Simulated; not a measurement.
# IF3: the cost of one run

Program: an electronic-structure code. Level of theory: DFT PBE, scalar-relativistic, plane waves, PAW. These are calculated values, not measurements.

5 further runs of the same task are left out: 5 set aside as unsound or not needed.

**1. The system as given**

The structure is tetragonal, space group I4/mmm (No. 139). Conventional cell: a = 4.030 Å, b = 4.030 Å, c = 9.002 Å, α = 90.00°, β = 90.00°, γ = 90.00°. I (site symmetry 4/mmm) is surrounded by 12 F at 2.85 to 3.02 Å. F (site symmetry 4/mmm) is surrounded by 4 I at 2.85 Å and 8 F at 3.02 Å. F (site symmetry -4m2) has 8 F at 2.85 to 3.02 Å and 4 I at 3.02 Å as nearest neighbours.

As a file:

```
CELL_PARAMETERS angstrom
-2.01491 2.01491 4.50084
2.01491 -2.01491 4.50084
2.01491 2.01491 -4.50084
ATOMIC_POSITIONS crystal
I 0.00000 0.00000 0.00000
F 0.50000 0.50000 0.00000
F 0.25000 0.75000 0.50000
F 0.75000 0.25000 0.50000
```

This is candidate A: TiAl3 (D0_22) type (I4/mmm, No. 139).

(A quick probe on a coarse mesh, which set the mesh and smearing, is not shown.)

**3. Rough relaxation on the coarse mesh (candidate A)**

The input, input.yaml:

```yaml
crystal:
  lattice:
    - [-2.014911584, 2.014911584, 4.5008414604]
    - [2.014911584, -2.014911584, 4.5008414604]
    - [2.014911584, 2.014911584, -4.5008414604]
  atoms:
    - { symbol: I, position: [0.0, 0.0, 0.0] }
    - { symbol: F, position: [0.5, 0.5, 0.0] }
    - { symbol: F, position: [0.25, 0.75, 0.5] }
    - { symbol: F, position: [0.75, 0.25, 0.5] }
basis:
  ecutwfc: 420
kpoints:
  mp_grid: { grid: [6, 6, 6] }
hamiltonian:
  xc: pbe
scf:
  occupations: { method: gaussian, width: 0.1 }
  lower_state_search: "off"
output:
  forces: true
  stress: true
  eigenvalues: true
relax:
  adjacent_minimum: "off"
  f_tol: 0.04
  max_steps: 70
  cell: { stress_tol: 0.4 }
```

The run is started by

```bash
dft run input.yaml --threads 1 --pin off --max-ram 2560MiB --backend cpu --events-out ev --progress --plain --runs-dir out
```

**Question.** How long does this run take on 1 thread of Intel Xeon 6975P-C (Granite Rapids), shared host, and how much memory does it need?

About 14 s, with a peak of 0.43 GiB.
